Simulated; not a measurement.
# B2W: one candidate of a structure search, part 2 of 3

Aim: relax a trial structure of B2W and see where it ends.

DFT PBE, scalar-relativistic, plane waves, PAW.

### Step 3. A loose first relaxation

Input file input.yaml:

```yaml
crystal:
  lattice:
    - [3.46625121, 0.0, 0.0]
    - [0.0, 4.63884455, 0.0]
    - [0.0, 0.0, 4.65823779]
  atoms:
    - { symbol: B, position: [0.82073665, 0.0, 0.0] }
    - { symbol: B, position: [0.17926335, 0.0, 0.0] }
    - { symbol: B, position: [0.5, 0.5, 0.2904676] }
    - { symbol: B, position: [0.5, 0.5, 0.7095324] }
    - { symbol: W, position: [0.5, 0.23449635, 0.0] }
    - { symbol: W, position: [0.5, 0.76550365, 0.0] }
basis:
  ecutwfc: 420
kpoints:
  mp_grid: { grid: [6, 4, 4] }
hamiltonian:
  xc: pbe
scf:
  occupations: { method: gaussian, width: 0.1 }
  lower_state_search: "off"
output:
  forces: true
  stress: true
  eigenvalues: true
relax:
  adjacent_minimum: "off"
  f_tol: 0.04
  max_steps: 70
  cell: { stress_tol: 0.4 }
```

The run is started by

```
$ dft run input.yaml --threads 1 --pin off --max-ram 2560MiB --backend cpu --events-out ev --progress --plain --runs-dir out
```

What it wrote:

```text
Warning: RAYON_NUM_THREADS=1 ignored (pool sized by the plan → 1); use --threads N
Engine: dft, x86_64-unknown-linux-gnu
Pseudopotentials: kind: paw
Pseudopotential: B, paw, valence charge 3, recommended cutoff 420 eV (normal), B.paw
Pseudopotential: W, paw, valence charge 14, recommended cutoff 420 eV (normal), W.paw
Functional definition: PBE
  parameter kappa = 0.804
  parameter beta = 0.06672455060314922
  exchange = pbe_x(kappa = kappa, mu = beta*pi^2/3)
  correlation = pbe_c(beta = beta)
Crystal: 6 atoms, lattice volume = 74.902 Å³
Basis set: ecut = 420 eV, 1459 PW (Γ), exchange–correlation on 48×64×64 points (8 copies of the dense FFT grid, shifted against one another)
Bands: 26, of which v1, the nominal top of the filled ones, is band 20 counted from 1 (19 counted from 0)
Symmetry: 8 space group operations
Space group: Pmmm (ITA 47), of the structure as read, at distance tolerance 4.2e-5 Å
k-points: 36 of 96
Non-local potential: B, projectors of the file, l = 0: 2, l = 1: 2, l = 2: 1
Non-local potential: W, projectors of the file, l = 0: 3, l = 1: 2, l = 2: 2, l = 3: 1
PAW form: soft (Blöchl's): semilocal exchange-correlation on the pseudo side does not see the compensation charge
PAW one-centre angular grid: B, 110 points (default); XC on 64 Gauss nodes
PAW one-centre angular grid: W, 590 points (default); XC on 64 Gauss nodes
Initial density: superposition of atomic densities (neutral atoms: chi_scale 0, normalization atom), corrected by the library's trained network
Initial wavefunctions: pseudopotential atomic-orbital guess
Functional: x = pbe(κ = 0.804, μ = 0.2195149727645171), c = pbe(β = 0.06672455060314922)
SCF iter   1: F=—  HF=-21355.927208 eV  |F-HF|=—  |Δ(HF+E_count)|=         —  Δρ=3.37e-2  dr2=1.35e0  ethr=1.77e-3  ⟨swp⟩=6.8  Hψ=4812  notcnv=0
preconditioner: auto → LDOS  [metal: Δε(μ)=0.029 eV  Ē_g=7.432 eV  σ=0.100 eV  W_gap=0.16  n_scr=18 (ndim 8)  ℏωp=21.0 eV  f_vac=0.093  D(μ)=3.40/eV (n_scr^D=30)  β→1.0]
SCF iter   2: F=—  HF=-21355.714478 eV  |F-HF|=—  |Δ(HF+E_count)|=   2.13e-1  Δρ=1.75e-2  dr2=2.85e-1  ethr=1.77e-3  ⟨swp⟩=3.7  Hψ=2404  notcnv=0  defer=29
SCF iter   3: F=—  HF=-21355.638281 eV  |F-HF|=—  |Δ(HF+E_count)|=   7.62e-2  Δρ=4.81e-3  dr2=3.30e-2  ethr=7.13e-4  ⟨swp⟩=3.0  Hψ=1920  notcnv=0  defer=28
SCF iter   4: F=—  HF=-21355.630295 eV  |F-HF|=—  |Δ(HF+E_count)|=   7.99e-3  Δρ=1.13e-3  dr2=1.12e-3  ethr=8.24e-5  ⟨swp⟩=2.1  Hψ=1457  notcnv=0  defer=28
SCF iter   5: F=—  HF=-21355.630336 eV  |F-HF|=—  |Δ(HF+E_count)|=   4.09e-5  Δρ=3.22e-4  dr2=7.16e-5  ethr=2.81e-6  ⟨swp⟩=2.0  Hψ=1264  notcnv=0  defer=28
SCF iter   6: F=—  HF=-21355.630303 eV  |F-HF|=—  |Δ(HF+E_count)|=   3.32e-5  Δρ=8.12e-5  dr2=2.72e-6  ethr=1.79e-7  ⟨swp⟩=2.1  Hψ=1465  notcnv=0  defer=28
SCF iter   7: F=—  HF=-21355.630303 eV  |F-HF|=—  |Δ(HF+E_count)|=   1.60e-7  Δρ=1.77e-5  dr2=1.43e-7  ethr=6.81e-9  ⟨swp⟩=2.3  Hψ=1479  notcnv=0  defer=28
SCF iter   8: F=-21355.630303 eV  HF=-21355.630303 eV  |F-HF|=6.88e-10  |Δ(HF+E_count)|=   3.28e-8  Δρ=2.78e-6  dr2=3.69e-9  ethr=2.50e-10  ⟨swp⟩=10.1  Hψ=4574  notcnv=0
SCF 1 converged in 8 iterations: F = -21355.630303 eV  dr2 = 3.69e-9
relax step   1: F+E_penalty+E_count = -21355.63030287 eV  Δ(F+E_penalty+E_count) = +0.000e0 eV  max|allowed force component| = 3.029e1 eV/Å  Δτ_max = 0.0000 Å  P = +170.705 GPa  Ω = 74.902 Å³  (8 SCF iters, dr2 threshold 1.00e-7 eV, accepted)
Crystal: 6 atoms, lattice volume = 83.252 Å³
Basis set: ecut = 420 eV, 1627 PW (Γ), exchange–correlation on 48×64×64 points (8 copies of the dense FFT grid, shifted against one another)
Initial density: handed on by an earlier stage of this run
Initial wavefunctions: those handed on with the density
SCF iter   1: F=—  HF=-21370.999992 eV  |F-HF|=—  |Δ(HF+E_count)|=         —  Δρ=4.83e-2  dr2=4.89e0  ethr=3.10e-3  ⟨swp⟩=7.5  Hψ=4548  notcnv=0
preconditioner: auto → LDOS  [metal: Δε(μ)=0.068 eV  Ē_g=6.734 eV  σ=0.100 eV  W_gap=0.36  n_scr=18 (ndim 8)  ℏωp=19.9 eV  f_vac=0.117  D(μ)=2.80/eV (n_scr^D=18)  β→1.0]
SCF iter   2: F=—  HF=-21370.109547 eV  |F-HF|=—  |Δ(HF+E_count)|=   8.90e-1  Δρ=2.40e-2  dr2=8.01e-1  ethr=3.10e-3  ⟨swp⟩=3.1  Hψ=1997  notcnv=0  defer=34
SCF iter   3: F=—  HF=-21370.045991 eV  |F-HF|=—  |Δ(HF+E_count)|=   6.36e-2  Δρ=5.49e-3  dr2=4.01e-2  ethr=2.00e-3  ⟨swp⟩=2.9  Hψ=1700  notcnv=0  defer=34
SCF iter   4: F=—  HF=-21370.040555 eV  |F-HF|=—  |Δ(HF+E_count)|=   5.44e-3  Δρ=1.35e-3  dr2=1.53e-3  ethr=1.00e-4  ⟨swp⟩=2.2  Hψ=1394  notcnv=0  defer=33
SCF iter   5: F=—  HF=-21370.040731 eV  |F-HF|=—  |Δ(HF+E_count)|=   1.77e-4  Δρ=3.81e-4  dr2=1.43e-4  ethr=3.83e-6  ⟨swp⟩=2.1  Hψ=1393  notcnv=0  defer=33
SCF iter   6: F=—  HF=-21370.040776 eV  |F-HF|=—  |Δ(HF+E_count)|=   4.44e-5  Δρ=1.47e-4  dr2=1.10e-5  ethr=3.57e-7  ⟨swp⟩=2.0  Hψ=1368  notcnv=0  defer=33
SCF iter   7: F=—  HF=-21370.040779 eV  |F-HF|=—  |Δ(HF+E_count)|=   2.92e-6  Δρ=4.91e-5  dr2=1.03e-6  ethr=2.76e-8  ⟨swp⟩=2.1  Hψ=1374  notcnv=0  defer=33
SCF iter   8: F=-21370.040779 eV  HF=-21370.040779 eV  |F-HF|=3.98e-8  |Δ(HF+E_count)|=   5.23e-7  Δρ=1.62e-5  dr2=8.66e-8  ethr=1.50e-9  ⟨swp⟩=10.1  Hψ=4549  notcnv=0
SCF 2 converged in 8 iterations: F = -21370.040779 eV  dr2 = 8.66e-8
relax step   2: F+E_penalty+E_count = -21370.04077921 eV  Δ(F+E_penalty+E_count) = -1.441e1 eV  max|allowed force component| = 1.201e1 eV/Å  Δτ_max = 0.1027 Å  P = +100.431 GPa  Ω = 83.252 Å³  energy of the carried Pulay correction = -9.320e-3 eV  (8 SCF iters, dr2 threshold 6.00e-7 eV, accepted)
Crystal: 6 atoms, lattice volume = 92.141 Å³
Basis set: ecut = 420 eV, 1805 PW (Γ), exchange–correlation on 48×64×64 points (8 copies of the dense FFT grid, shifted against one another)
SCF iter   1: F=—  HF=-21378.587424 eV  |F-HF|=—  |Δ(HF+E_count)|=         —  Δρ=4.35e-2  dr2=3.90e0  ethr=3.10e-3  ⟨swp⟩=7.5  Hψ=4427  notcnv=0
preconditioner: auto → LDOS  [metal: Δε(μ)=0.040 eV  Ē_g=6.245 eV  σ=0.100 eV  W_gap=0.22  n_scr=18 (ndim 8)  ℏωp=19.0 eV  f_vac=0.124  D(μ)=3.07/eV (n_scr^D=26)  β→1.0]
SCF iter   2: F=—  HF=-21377.798486 eV  |F-HF|=—  |Δ(HF+E_count)|=   7.89e-1  Δρ=2.14e-2  dr2=7.59e-1  ethr=3.10e-3  ⟨swp⟩=3.0  Hψ=1972  notcnv=0  defer=30
SCF iter   3: F=—  HF=-21377.721814 eV  |F-HF|=—  |Δ(HF+E_count)|=   7.67e-2  Δρ=5.62e-3  dr2=4.48e-2  ethr=1.90e-3  ⟨swp⟩=2.4  Hψ=1586  notcnv=0  defer=36
SCF iter   4: F=—  HF=-21377.715714 eV  |F-HF|=—  |Δ(HF+E_count)|=   6.10e-3  Δρ=1.81e-3  dr2=2.47e-3  ethr=1.12e-4  ⟨swp⟩=2.2  Hψ=1318  notcnv=0  defer=34
SCF iter   5: F=—  HF=-21377.715239 eV  |F-HF|=—  |Δ(HF+E_count)|=   4.76e-4  Δρ=6.81e-4  dr2=5.50e-4  ethr=6.18e-6  ⟨swp⟩=2.2  Hψ=1292  notcnv=0  defer=34
SCF iter   6: F=—  HF=-21377.715230 eV  |F-HF|=—  |Δ(HF+E_count)|=   8.80e-6  Δρ=2.30e-4  dr2=2.54e-5  ethr=1.37e-6  ⟨swp⟩=2.0  Hψ=1194  notcnv=0  defer=34
SCF iter   7: F=—  HF=-21377.715231 eV  |F-HF|=—  |Δ(HF+E_count)|=   1.30e-6  Δρ=8.69e-5  dr2=1.60e-5  ethr=6.35e-8  ⟨swp⟩=2.4  Hψ=1486  notcnv=0  defer=34
SCF iter   8: F=—  HF=-21377.715229 eV  |F-HF|=—  |Δ(HF+E_count)|=   2.72e-6  Δρ=2.86e-5  dr2=9.83e-7  ethr=4.00e-8  ⟨swp⟩=2.0  Hψ=1301  notcnv=0  defer=34
SCF iter   9: F=-21377.715228 eV  HF=-21377.715228 eV  |F-HF|=6.23e-8  |Δ(HF+E_count)|=   1.86e-7  Δρ=8.45e-6  dr2=1.01e-7  ethr=1.50e-9  ⟨swp⟩=10.1  Hψ=4451  notcnv=0
the search or the solves at the SCF's close seem to have found levels that the self-consistency loop had missed (the run counts 1). By its estimate they hold under 1e-12 electrons; where the run keeps them, the occupations were computed again with them
SCF 3 converged in 9 iterations: F = -21377.715228 eV  dr2 = 1.01e-7
relax step   3: F+E_penalty+E_count = -21377.71522833 eV  Δ(F+E_penalty+E_count) = -7.674e0 eV  max|allowed force component| = 5.239e0 eV/Å  Δτ_max = 0.1321 Å  P = +55.565 GPa  Ω = 92.141 Å³  energy of the carried Pulay correction = -1.822e-2 eV  (9 SCF iters, dr2 threshold 6.00e-7 eV, accepted)
[... from here on, the SCF cycles and remarks between the steps are left out ...]
relax step   4: F+E_penalty+E_count = -21380.81031729 eV  Δ(F+E_penalty+E_count) = -3.095e0 eV  max|allowed force component| = 2.393e0 eV/Å  Δτ_max = 0.0307 Å  P = +29.516 GPa  Ω = 102.531 Å³  energy of the carried Pulay correction = -2.752e-2 eV  (8 SCF iters, dr2 threshold 6.00e-7 eV, accepted)
relax step   5: F+E_penalty+E_count = -21382.21404080 eV  Δ(F+E_penalty+E_count) = -1.404e0 eV  max|allowed force component| = 1.228e0 eV/Å  Δτ_max = 0.0117 Å  P = +13.008 GPa  Ω = 112.309 Å³  energy of the carried Pulay correction = -3.535e-2 eV  (7 SCF iters, dr2 threshold 6.00e-7 eV, accepted)
relax step   6: F+E_penalty+E_count = -21382.75295905 eV  Δ(F+E_penalty+E_count) = -5.389e-1 eV  max|allowed force component| = 4.017e-1 eV/Å  Δτ_max = 0.0077 Å  P = +3.292 GPa  Ω = 120.774 Å³  energy of the carried Pulay correction = -4.151e-2 eV  (7 SCF iters, dr2 threshold 6.00e-7 eV, accepted)
relax step   7: F+E_penalty+E_count = -21382.93700640 eV  Δ(F+E_penalty+E_count) = -1.840e-1 eV  max|allowed force component| = 5.485e-1 eV/Å  Δτ_max = 0.0253 Å  P = +1.107 GPa  Ω = 124.033 Å³  energy of the carried Pulay correction = -4.375e-2 eV  (7 SCF iters, dr2 threshold 6.00e-7 eV, accepted)
relax step   8: F+E_penalty+E_count = -21383.05231112 eV  Δ(F+E_penalty+E_count) = -1.153e-1 eV  max|allowed force component| = 4.452e-1 eV/Å  Δτ_max = 0.0269 Å  P = +0.208 GPa  Ω = 125.526 Å³  energy of the carried Pulay correction = -4.475e-2 eV  (6 SCF iters, dr2 threshold 6.00e-7 eV, accepted)
relax step   9: F+E_penalty+E_count = -21383.06810988 eV  Δ(F+E_penalty+E_count) = -1.580e-2 eV  max|allowed force component| = 2.179e-1 eV/Å  Δτ_max = 0.0130 Å  P = -0.198 GPa  Ω = 125.749 Å³  energy of the carried Pulay correction = -4.490e-2 eV  (6 SCF iters, dr2 threshold 6.00e-7 eV, accepted)
relax step  10: F+E_penalty+E_count = -21383.07089693 eV  Δ(F+E_penalty+E_count) = -2.787e-3 eV  max|allowed force component| = 4.576e-2 eV/Å  Δτ_max = 0.0083 Å  P = +0.217 GPa  Ω = 125.361 Å³  energy of the carried Pulay correction = -4.464e-2 eV  (7 SCF iters, dr2 threshold 6.00e-7 eV, accepted)
relax step  11: F+E_penalty+E_count = -21383.07154780 eV  Δ(F+E_penalty+E_count) = -6.509e-4 eV  max|allowed force component| = 3.068e-2 eV/Å  Δτ_max = 0.0029 Å  P = +0.085 GPa  Ω = 125.547 Å³  energy of the carried Pulay correction = -4.477e-2 eV  (7 SCF iters, dr2 threshold 1.31e-7 eV, accepted)
relax step  12: F+E_penalty+E_count = -21383.59361697 eV  Δ(F+E_penalty+E_count) = -5.221e-1 eV  max|allowed force component| = 1.826e-1 eV/Å  Δτ_max = 0.0000 Å  P = +4.132 GPa  Ω = 125.547 Å³  stress off target by 7.98e0 GPa  SCF on the basis re-selected at this cell (its energy is not comparable with the rows above)  (8 SCF iters)
relax step  13: F+E_penalty+E_count = -21383.76317502 eV  Δ(F+E_penalty+E_count) = -1.696e-1 eV  max|allowed force component| = 3.252e-1 eV/Å  Δτ_max = 0.0174 Å  P = +2.168 GPa  Ω = 128.982 Å³  energy of the carried Pulay correction = -1.989e-3 eV  (8 SCF iters, dr2 threshold 6.00e-7 eV, accepted)
relax step  14: F+E_penalty+E_count = -21383.88787160 eV  Δ(F+E_penalty+E_count) = -1.247e-1 eV  max|allowed force component| = 2.878e-1 eV/Å  Δτ_max = 0.0382 Å  P = +0.578 GPa  Ω = 131.482 Å³  energy of the carried Pulay correction = -3.612e-3 eV  (7 SCF iters, dr2 threshold 6.00e-7 eV, accepted)
relax step  15: F+E_penalty+E_count = -21383.97010672 eV  Δ(F+E_penalty+E_count) = -8.224e-2 eV  max|allowed force component| = 7.446e-1 eV/Å  Δτ_max = 0.0194 Å  P = +0.647 GPa  Ω = 132.413 Å³  energy of the carried Pulay correction = -4.249e-3 eV  (6 SCF iters, dr2 threshold 6.00e-7 eV, accepted)
relax step  16: F+E_penalty+E_count = -21383.97167228 eV  Δ(F+E_penalty+E_count) = -1.566e-3 eV  max|allowed force component| = 3.096e-1 eV/Å  Δτ_max = 0.0259 Å  P = +0.821 GPa  Ω = 132.462 Å³  energy of the carried Pulay correction = -4.258e-3 eV  (7 SCF iters, dr2 threshold 6.00e-7 eV, accepted)
relax step  17: F+E_penalty+E_count = -21383.98397096 eV  Δ(F+E_penalty+E_count) = -1.230e-2 eV  max|allowed force component| = 1.869e-1 eV/Å  Δτ_max = 0.0154 Å  P = -0.530 GPa  Ω = 134.108 Å³  energy of the carried Pulay correction = -5.526e-3 eV  (6 SCF iters, dr2 threshold 6.00e-7 eV, accepted)
relax step  18: F+E_penalty+E_count = -21383.98901324 eV  Δ(F+E_penalty+E_count) = -5.042e-3 eV  max|allowed force component| = 4.578e-2 eV/Å  Δτ_max = 0.0043 Å  P = -0.088 GPa  Ω = 133.526 Å³  energy of the carried Pulay correction = -5.071e-3 eV  (5 SCF iters, dr2 threshold 6.00e-7 eV, accepted)
relax step  19: F+E_penalty+E_count = -21383.98924118 eV  Δ(F+E_penalty+E_count) = -2.279e-4 eV  max|allowed force component| = 1.380e-2 eV/Å  Δτ_max = 0.0012 Å  P = +0.006 GPa  Ω = 133.414 Å³  energy of the carried Pulay correction = -4.984e-3 eV  (4 SCF iters, dr2 threshold 1.31e-7 eV, accepted)
Basis set: ecut = 420 eV, 2569 PW (Γ), exchange–correlation on 72×72×72 points (8 copies of the dense FFT grid, shifted against one another)
iter 1 solved again at ethr=2.95e-7 eV; its pass at ethr=3.10e-3 eV (dr2=1.18e-4 eV) is discarded
SCF iter   1: F=—  HF=-21384.001295 eV  |F-HF|=—  |Δ(HF+E_count)|=         —  Δρ=3.38e-4  dr2=1.79e-5  ethr=2.95e-7  ⟨swp⟩=3.4  Hψ=6946  notcnv=0
preconditioner: auto → LDOS  [metal: Δε(μ)=0.075 eV  Ē_g=5.075 eV  σ=0.100 eV  W_gap=0.40  n_scr=26 (ndim 8)  ℏωp=15.7 eV  f_vac=0.195  D(μ)=3.46/eV (n_scr^D=26)  β→1.0]
SCF iter   2: F=—  HF=-21384.002504 eV  |F-HF|=—  |Δ(HF+E_count)|=   1.21e-3  Δρ=2.94e-5  dr2=1.75e-6  ethr=4.47e-8  ⟨swp⟩=2.0  Hψ=1380  notcnv=0
SCF iter   3: F=—  HF=-21384.002505 eV  |F-HF|=—  |Δ(HF+E_count)|=   7.71e-7  Δρ=8.64e-6  dr2=1.31e-7  ethr=4.38e-9  ⟨swp⟩=2.0  Hψ=1303  notcnv=0
SCF iter   4: F=-21384.002505 eV  HF=-21384.002505 eV  |F-HF|=2.15e-9  |Δ(HF+E_count)|=   9.38e-9  Δρ=1.89e-6  dr2=3.09e-9  ethr=9.60e-12  ⟨swp⟩=5.9  Hψ=4791  notcnv=0
SCF 20 converged in 4 iterations: F = -21384.002505 eV  dr2 = 3.09e-9
relax step  20: F+E_penalty+E_count = -21384.00250500 eV  Δ(F+E_penalty+E_count) = -1.326e-2 eV  max|allowed force component| = 1.876e-2 eV/Å  Δτ_max = 0.0000 Å  P = +0.060 GPa  Ω = 133.414 Å³  stress off target by 2.19e-1 GPa  SCF on the basis re-selected at this cell (its energy is not comparable with the rows above)  (4 SCF iters)
basis re-selected at this cell: Δ(F+E_penalty+E_count) = -1.326e-2 eV, ΔP = +0.054 GPa vs the last step (what re-selecting the basis moved, of the pressure what is left beyond the Pulay correction that the steps carried, after the strain that the cell walked since its last selection, with what the two solves' SCF thresholds leave and, on support functions, any second-order correction that the steps lacked; it is no measure of the basis error at this ecutwfc). The dense FFT grid was sized anew with the basis: this SCF ran on 36×36×36 points, the steps before it on 32×40×36, so part of this shift can come from that change (see relax.cell in the input reference). This SCF's stress stands 2.19e-1 GPa from its target on what of the cell is left free (relax.cell.stress_tol is 4.00e-1 GPa) and its largest allowed force component is 1.88e-2 eV/Å (relax.f_tol is 4.00e-2 eV/Å): within both
SCF converged after 4 iterations
Free energy (F): -21384.002505 eV
Harris-Foulkes:  -21384.002505 eV  (|F-HF|=2.15e-9)
Internal energy: -21383.985187 eV  (E = F + TS)
E sigma→0 (E₀):  -21383.993846 eV
Entropy (-TS):   -0.017318 eV (-2.886 meV/atom)
Fermi energy:    4.034378 eV
--- Per-component energies (eV) ---
  E_band       = -659.554586
  E_kinetic    = 1071.792855
  E_local      = -4113.719856  (includes V_loc(G=0)·N_el)
  E_nonlocal   = 59.239827
  E_hartree    = 1598.854315
  E_xc         = -649.976072
  E_vxc        = -613.272789  (∫ρ·V_xc dr)
  E_paw        = -17440.323530  (= ΣΔE_a)
  E_vpaw       = -261.303067  (= ΣTr[D̂ρ^β])
  E_aug_tail   = -0.000122  (compensation charges beyond the density's cutoff)
  E_ewald      = -1909.852605
  E_smearing   = -0.017318  (= −TS)
  E_closure    = -0.000000  (closes the sum)
  Σ components = -21384.002505   (vs F -21384.002505, Δ=0.00e0)
--- Forces (eV/Å), atoms counted from 1 ---
  atom   1  B     -0.01875503    -0.00000000    -0.00000000
  atom   2  B      0.01875503     0.00000000     0.00000000
  atom   3  B     -0.00000000    -0.00000000     0.01274245
  atom   4  B      0.00000000     0.00000000    -0.01274245
  atom   5  W      0.00000000     0.01382308    -0.00000000
  atom   6  W     -0.00000000    -0.01382308     0.00000000
  max |Σ_I F_I| component: 3.47e-18 eV/Å
--- Stress (GPa, compression-positive) ---
        0.218982       0.000000      -0.000000
        0.000000      -0.047068       0.000000
       -0.000000       0.000000       0.007102
  P = ⅓ Tr σ = 0.0597 GPa (0.597 kbar)
--- Band table (eV; the first three rows and the last of 36) ---
  k-point 0: bands = ["-69.3268", "-69.1717", "-34.5901", "-33.6367", "-33.6050", "-33.4101", "-33.3791", "-32.8105", "-4.3456", "-2.8045", "-1.1117", "-1.0520", "-0.9320", "1.6033", "2.3129", "2.6641", "2.8968", "3.1820", "3.1824", "3.4155", "5.5317", "5.5909", "6.4469", "6.4516", "7.5025", "7.5282"]
  k-point 1: bands = ["-69.3268", "-69.1717", "-34.5902", "-33.6367", "-33.6052", "-33.4101", "-33.3793", "-32.8105", "-4.1757", "-2.8825", "-1.5255", "-1.1038", "-0.3151", "1.7813", "1.8907", "2.4098", "2.6057", "3.0681", "3.6244", "3.8454", "5.4897", "5.5676", "5.7598", "6.4526", "7.0538", "7.8253"]
  k-point 2: bands = ["-69.3268", "-69.1717", "-34.5901", "-33.6367", "-33.6055", "-33.4101", "-33.3795", "-32.8105", "-3.9526", "-3.0209", "-1.7300", "-1.0959", "0.2454", "1.0735", "1.8882", "2.1875", "3.0625", "3.6102", "3.6966", "3.9264", "4.2979", "5.4493", "5.9373", "6.4577", "6.6024", "8.0896"]
  k-point 35: bands = ["-69.2526", "-69.2467", "-33.7685", "-33.7204", "-33.5397", "-33.5106", "-33.5016", "-33.4860", "-3.0196", "-2.9031", "-1.0002", "-0.9333", "1.2669", "1.3897", "2.5824", "2.6356", "3.0233", "3.0369", "3.0404", "3.0937", "3.5275", "3.6019", "4.0967", "4.1763", "7.4224", "7.4884"]
--- Relaxed structure (18 steps of the walk, 18 accepted, 2 SCFs on fresh bases) ---
  F+E_penalty+E_count = -21384.00250500 eV   max|allowed force component| = 1.876e-2 eV/Å   (the final SCF, on the basis selected at the relaxed cell)
  cell:  # Å, volume = 133.4137 Å³
    - [5.139625999713682, 2.0429604438710192e-32, -4.1992514955029396e-33]
    - [4.175287626888096e-32, 5.06750609006469, -5.129029162215242e-32]
    - [-5.6433047753817624e-33, -5.150471677142766e-32, 5.122412144910447]
  atoms:
    - { symbol: B, position: [0.845623359103161, -4.986079205080804e-19, -1.4818380131451044e-18] }
    - { symbol: B, position: [0.1543766408968388, -4.986079205080813e-19, -1.4818380131451044e-18] }
    - { symbol: B, position: [0.49999999999999994, 0.4999999999999999, 0.34486095961996294] }
    - { symbol: B, position: [0.49999999999999994, 0.4999999999999999, 0.6551390403800369] }
    - { symbol: W, position: [0.49999999999999994, 0.2491893860817019, -1.4818380131451047e-18] }
    - { symbol: W, position: [0.49999999999999994, 0.750810613918298, -1.4818380131451046e-18] }
```

Run time: 2.2 min. Hardware: 1 thread of Intel Xeon Platinum 8259CL at 2.50GHz (Skylake/Cascade Lake), shared host; peak memory 0.49 GiB.

The steps of the relaxation:

| step | energy from step 1 (eV/cell) | largest force component (eV/Å) | pressure (GPa) | volume (Å³) |
| --- | --- | --- | --- | --- |
| 1 | 0.0000 | 30.2859 | 170.71 | 74.90 |
| 2 | -14.4105 | 12.0129 | 100.43 | 83.25 |
| 3 | -22.0849 | 5.2391 | 55.57 | 92.14 |
| 4 | -25.1800 | 2.3926 | 29.52 | 102.53 |
| 5 | -26.5837 | 1.2276 | 13.01 | 112.31 |
| 6 | -27.1227 | 0.4017 | 3.29 | 120.77 |
| 7 | -27.3067 | 0.5485 | 1.11 | 124.03 |
| 8 | -27.4220 | 0.4452 | 0.21 | 125.53 |
| 9 | -27.4378 | 0.2179 | -0.20 | 125.75 |
| 10 | -27.4406 | 0.0458 | 0.22 | 125.36 |
| 11 | -27.4412 | 0.0307 | 0.08 | 125.55 |
| 12 | -27.9633 | 0.1826 | 4.13 | 125.55 |
| 13 | -28.1329 | 0.3252 | 2.17 | 128.98 |
| 14 | -28.2576 | 0.2878 | 0.58 | 131.48 |
| 15 | -28.3398 | 0.7446 | 0.65 | 132.41 |
| 16 | -28.3414 | 0.3096 | 0.82 | 132.46 |
| 17 | -28.3537 | 0.1869 | -0.53 | 134.11 |
| 18 | -28.3587 | 0.0458 | -0.09 | 133.53 |
| 19 | -28.3589 | 0.0138 | 0.01 | 133.41 |
| 20 | -28.3722 | 0.0188 | 0.06 | 133.41 |

Step 1 is the start. Steps 12, 20 each repeat the geometry before them on a plane-wave basis chosen anew, so the energy can jump there without any move.

|  | before | after | change |
| --- | --- | --- | --- |
| a (Å) | 3.466 | 5.140 | +48.3 % |
| b (Å) | 4.639 | 5.068 | +9.2 % |
| c (Å) | 4.658 | 5.122 | +10.0 % |
| volume (Å³/atom) | 12.48 | 22.24 | +78.1 % |
| shortest distance (Å) | 1.243 | 1.587 | +27.7 % |
| space group (0.01 Å) | Pmmm | Pmmm | same |

The run keeps the 8 symmetry operations of the start, so it could not have lowered the symmetry.

(Part 2 of 3 ends here.)
